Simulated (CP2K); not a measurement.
# CH5AlF2Si (SMILES C[SiH2][Al]([F])[F]) at GFN1-xTB, part 2 of 2

CP2K 2026.2.

## Step 3: The distorted shape

molecule.pdb reads:

```
HETATM    1 C    MOL A   1      -1.178   0.097   1.170  1.00  0.00           C
HETATM    2 Si   MOL A   1      -0.130   0.601  -0.342  1.00  0.00          SI
HETATM    3 Al   MOL A   1       0.178  -1.367  -1.689  1.00  0.00          AL
HETATM    4 F    MOL A   1      -0.416  -2.864  -1.294  1.00  0.00           F
HETATM    5 F    MOL A   1       1.011  -1.391  -3.124  1.00  0.00           F
HETATM    6 H    MOL A   1      -0.681  -0.680   1.745  1.00  0.00           H
HETATM    7 H    MOL A   1      -1.362   0.935   1.835  1.00  0.00           H
HETATM    8 H    MOL A   1      -2.142  -0.297   0.859  1.00  0.00           H
HETATM    9 H    MOL A   1      -0.832   1.701  -1.040  1.00  0.00           H
HETATM   10 H    MOL A   1       1.575   1.400   0.325  1.00  0.00           H
END
```

gas.inp reads:

```
&GLOBAL
  PROJECT_NAME gas
  RUN_TYPE ENERGY
  PRINT_LEVEL MEDIUM
&END GLOBAL
&FORCE_EVAL
  METHOD QS
  &DFT
    # Quickstep
    &QS
      METHOD XTB
      EPS_DEFAULT 1.0E-10
      &XTB
        GFN_TYPE 1
        CHECK_ATOMIC_CHARGES F
      &END XTB
    &END QS
    &POISSON
      PERIODIC NONE
      POISSON_SOLVER ANALYTIC
    &END POISSON
    # SCF settings
    &SCF
      SCF_GUESS ATOMIC
      EPS_SCF 1.0E-06
      MAX_SCF 50
      &OT
        MINIMIZER DIIS
        PRECONDITIONER FULL_ALL
      &END OT
      &OUTER_SCF
        EPS_SCF 1.0E-06
        MAX_SCF 8
      &END OUTER_SCF
    &END SCF
    # extra output
    &PRINT
      &MOMENTS
        PERIODIC F
        REFERENCE COM
        MAX_MOMENT 1
      &END MOMENTS
      &MO_CUBES
        NLUMO 1
        NHOMO -1
        WRITE_CUBE F
      &END MO_CUBES
      &HIRSHFELD OFF
      &END HIRSHFELD
    &END PRINT
  &END DFT
  &SUBSYS
    &CELL
      ABC 19.7 20.6 21
      PERIODIC NONE
    &END CELL
    &TOPOLOGY
      COORD_FILE_NAME molecule.pdb
      COORD_FILE_FORMAT PDB
      CONN_FILE_FORMAT OFF
      &CENTER_COORDINATES
      &END CENTER_COORDINATES
    &END TOPOLOGY
  &END SUBSYS
&END FORCE_EVAL
```

On the command line:

```
$ OMP_NUM_THREADS=1 cp2k.psmp -i gas.inp -o gas.out
```

The log of the run:

```text
CP2K| version string:                                       CP2K version 2026.2
 CP2K| Input file name                                                   gas.inp

 GLOBAL| Basis set file name                                           BASIS_SET
 GLOBAL| Potential file name                                           POTENTIAL
 GLOBAL| Coordinate file name                                       molecule.pdb
 GLOBAL| Method name                                                        CP2K
 GLOBAL| Project name                                                        gas
 GLOBAL| Run type                                                         ENERGY
 GLOBAL| FFT library                                                       FFTW3
 GLOBAL| Diagonalization library                                       ScaLAPACK
 GLOBAL| Global print level                                               MEDIUM
 GLOBAL| Total number of message passing processes                             1
 GLOBAL| Number of threads for this process                                    1
 GLOBAL| CPU model name            Intel(R) Xeon(R) Platinum 8375C CPU @ 2.90GHz

 CELL| Volume [angstrom^3]:                                          8522.220000
 CELL| Vector a [angstrom]:      19.700     0.000     0.000   |a| =    19.700000
 CELL| Vector b [angstrom]:       0.000    20.600     0.000   |b| =    20.600000
 CELL| Vector c [angstrom]:       0.000     0.000    21.000   |c| =    21.000000
 CELL| Angle (b,c), alpha [degree]:                                    90.000000
 CELL| Angle (a,c), beta  [degree]:                                    90.000000
 CELL| Angle (a,b), gamma [degree]:                                    90.000000
 CELL| Numerically orthorhombic:                                             YES
 CELL| Periodicity                                                          NONE

 xTB| Parameter file                                             xTB1_parameters
 xTB| Basis expansion STO-NG                                                   6
 xTB| Basis expansion STO-NG for Hydrogen                                      4
 xTB| Repulsive pair potential accuracy                               0.1000E-09
 xTB| Repulsive enhancement factor                                      0.000000
 xTB| Halogen interaction potential                                            T
 xTB| Halogen interaction potential cutoff radius                         20.000
 xTB| Nonbonded interactions                                                   F
 xTB| vdW potential type:                                              DFTD3(BJ)
 xTB| D3 Dispersion: Parameter                                         dftd3.dat
 xTB| Huckel constants ks kp kd                        1.850     2.250     2.000
 xTB| Huckel constants ksp k2sh                                  2.080     2.850
 xTB| Mataga-Nishimoto exponent                                            2.000
 xTB| Repulsion potential exponent                                         1.500
 xTB| Coordination number scaling kcn(s) kcn(p) kc     0.006    -0.003    -0.005
 xTB| Electronegativity scaling                                           -0.007
 xTB| Halogen potential scaling kxr kx2                          1.300     0.440
 xTB| SCC mixer:                                                       AUTO
 xTB| tblite accuracy:                                                 1.000E+00
 xTB| tblite SCC mixer damping:                                            0.400
 xTB| tblite SCC mixer iterations:                                           250
 xTB| tblite SCC mixer memory:                                               250
 xTB| tblite SCC mixer solver:                                         GVD
 xTB| tblite SCC mixer omega0:                                         1.000E-02
 xTB| tblite SCC mixer min weight:                                     1.000E+00
 xTB| tblite SCC mixer max weight:                                     1.000E+05
 xTB| tblite SCC mixer weight factor:                                  1.000E-02

 vdW POTENTIAL|                                                   Pair Potential
 vdW POTENTIAL|          DFT-D3 (Version 3.1)
 vdW POTENTIAL|          Potential Form: S. Grimme et al, JCP 132: 154104 (2010)
 vdW POTENTIAL|          BJ Damping: S. Grimme et al, JCC 32: 1456 (2011)
 vdW POTENTIAL|          Cutoff Radius [Bohr]:                             15.00
 vdW POTENTIAL|          s6 Scaling Factor:                               1.0000
 vdW POTENTIAL|          a1 Damping Factor:                               0.6300
 vdW POTENTIAL|          s8 Scaling Factor:                               2.4000
 vdW POTENTIAL|          a2 Damping Factor:                               5.0000
 vdW POTENTIAL|          Cutoff for CN calculation:                   0.1000E-05

 ATOMIC KIND INFORMATION

  1. Atomic kind: C                                     Number of atoms:       1

     Orbital Basis Set                                             Carbon_STO-6G

       Number of orbital shell sets:                                           2
       Number of orbital shells:                                               2
       Number of primitive Cartesian functions:                               12
       Number of Cartesian basis functions:                                    4
       Number of spherical basis functions:                                    4
       Norm type:                                                              2

     AE Potential information for                                         Carbon
       Gaussian exponent of the core charge distribution:               3.373250
[... 116 lines left out ...]
 POISSON| Solver                                                        ANALYTIC
 POISSON| Periodicity                                                       NONE

 Extrapolation method: initial_guess

 Number of electrons:                                                         30
 Number of occupied orbitals:                                                 15
 Number of molecular orbitals:                                                15

 Number of orbital functions:                                                 40
 Number of independent orbital functions:                                     40

 SCF WAVEFUNCTION OPTIMIZATION

  ----------------------------------- OT ---------------------------------------
  Minimizer      : DIIS                : direct inversion
                                         in the iterative subspace
                                         using   7 DIIS vectors
                                         safer DIIS on
  Preconditioner : FULL_ALL            : diagonalization, state selective
  Precond_solver : DEFAULT
  stepsize       :    0.15000000                  energy_gap     :    0.08000000
  eps_taylor     :   0.10000E-15                  max_taylor     :             4
  ----------------------------------- OT ---------------------------------------

  Step     Update method      Time    Convergence         Total energy    Change
  ------------------------------------------------------------------------------
     1 OT DIIS     0.15E+00    0.0     0.07694230       -18.2120745813 -1.82E+01
     2 OT DIIS     0.15E+00    0.0     0.15939538       -18.0711904841  1.41E-01
     3 OT DIIS     0.15E+00    0.0     0.03988893       -18.3052594345 -2.34E-01
[... 10 lines of this table left out ...]
    14 OT DIIS     0.15E+00    0.0     0.00000099       -18.3432465738 -2.10E-10

  *** SCF run converged in    14 steps ***

  Core Hamiltonian energy:                                    -18.49428621941671
  Repulsive potential energy:                                   0.09185969181360
  Electronic energy:                                            0.06033888831004
  DFTB3 3rd order energy:                                       0.00211011582495
  Dispersion energy:                                           -0.00326905037986
  Correction for halogen bonding:                               0.00000000000000

  Total energy:                                               -18.34324657384798

  outer SCF iter =    1 RMS gradient =   0.99E-06 energy =        -18.3432465738
  outer SCF loop converged in   1 iterations or   14 steps

 MULLIKEN POPULATION ANALYSIS

  # Atom   Element   Kind        Atomic population                    Net charge
       1     C          1                 4.196981                     -0.196981
       2     SI         2                 3.659685                      0.340315
       3     AL         3                 2.477758                      0.522242
[... 6 lines of this table left out ...]
      10     H          5                 1.104791                     -0.104791
 # Total charge                          30.000000                     -0.000000

 TB_DIPOLE| Dipole type                                             non-periodic
 TB_DIPOLE| Ref. Point [Bohr]      19.06094718      18.90535212      18.97826082
 TB_DIPOLE| Moment [a.u.]          -0.68845247       1.51737242       1.34579469
 TB_DIPOLE| Moment [Debye]         -1.74987147       3.85677562       3.42066858
 TB_DIPOLE| Derivative [a.u.]       0.00000000       0.00000000       0.00000000

 -------------------------------------------------------------------------------
 ----                             MULTIGRID INFO                            ----
 -------------------------------------------------------------------------------
 total grid count     :          5852              cutoff [a.u.]            1.00

 PW_GRID| Information for grid number                                          2
 PW_GRID| Cutoff [a.u.]                                                      1.0
 PW_GRID| spherical cutoff:                                                   NO
 PW_GRID|   Bounds   1             -9       8                Points:          18
 PW_GRID|   Bounds   2             -9       8                Points:          18
 PW_GRID|   Bounds   3             -9       8                Points:          18
 PW_GRID| Volume element (a.u.^3)   9.861         Volume (a.u.^3)     57510.7920
 PW_GRID| Grid span                                                    FULLSPACE

 POISSON| Solver                                                        ANALYTIC
 POISSON| Periodicity                                                       NONE

  Eigenvalues of the occupied subspace spin            1
 ---------------------------------------------
      -0.79405987     -0.77834718     -0.66600073     -0.61962492
      -0.54458889     -0.54370842     -0.52171290     -0.49875571
      -0.49806722     -0.49408551     -0.48565838     -0.48246209
      -0.47645042     -0.46381768     -0.43111710
 Fermi Energy [eV] :  -11.731293

 ENERGY| Total FORCE_EVAL ( QS ) energy [hartree]            -18.343246573847981

 MEMORY| Estimated peak process memory [MiB]                                 203

 -------------------------------------------------------------------------------
 ----                             MULTIGRID INFO                            ----
 -------------------------------------------------------------------------------
 total grid count     :         14135              cutoff [a.u.]            1.00

 -------------------------------------------------------------------------------
 -                                                                             -
 -                                T I M I N G                                  -
 -                                                                             -
 -------------------------------------------------------------------------------
 SUBROUTINE                       CALLS  ASD         SELF TIME        TOTAL TIME
                                MAXIMUM       AVERAGE  MAXIMUM  AVERAGE  MAXIMUM
 CP2K                                 1  1.0    0.009    0.009    0.328    0.328
 qs_energies                          1  2.0    0.000    0.000    0.193    0.193
 scf_env_do_scf                       1  3.0    0.000    0.000    0.174    0.174
 scf_env_do_scf_inner_loop           14  4.0    0.001    0.001    0.158    0.158
 qs_scf_new_mos                      14  5.0    0.000    0.000    0.146    0.146
 qs_scf_loop_do_ot                   14  6.0    0.000    0.000    0.146    0.146
 ot_scf_mini                         14  7.0    0.000    0.000    0.140    0.140
 dbcsr_multiply_generic             329 10.1    0.008    0.008    0.133    0.133
 qs_init_subsys                       1  2.0    0.005    0.005    0.122    0.122
 qs_dispersion_pairpot_init           1  3.0    0.103    0.103    0.103    0.103
 ot_mini                             14  8.0    0.000    0.000    0.089    0.089
 qs_ot_get_derivative                14  9.0    0.000    0.000    0.070    0.070
 make_m2s                           658 11.1    0.004    0.004    0.064    0.064
 qs_ot_get_derivative_diag           13 10.0    0.000    0.000    0.051    0.051
 make_images                        658 12.1    0.009    0.009    0.041    0.041
 -------------------------------------------------------------------------------

 -------------------------------------------------------------------------------
```

It took 1.4 s on 1 thread of Intel Xeon Platinum 8375C at 2.90GHz (Ice Lake), shared host; peak memory 0.19 GiB.

## Step 4: Outcome

What follows sums up all 2 parts.

At GFN1-xTB:

```
                                                           quantity         value
                                          first shape: total energy  -18.38188 Eh
             first shape: dipole moment (from atomic charges alone)        5.53 D
                                           first shape: HOMO energy     -11.78 eV
                                     first shape: dispersion energy  -7.65 kJ/mol
                                      distorted shape: total energy  -18.34325 Eh
         distorted shape: dipole moment (from atomic charges alone)        5.44 D
                                       distorted shape: HOMO energy     -11.73 eV
                                 distorted shape: dispersion energy  -8.58 kJ/mol
energy change with the Si2–H10 bond stretched from 1.480 to 1.998 Å      1.051 eV
```

In words: With the Si2–H10 bond stretched from 1.480 to 1.998 Å the energy rises by 1.05 eV (101 kJ/mol). The first shape isn't relaxed at this level, so the change isn't measured from a minimum. The dipole (first shape) comes from point charges on the atoms alone, without atomic dipoles, so it is partial. The dipole (distorted shape) comes from point charges on the atoms alone, without atomic dipoles, so it is partial.
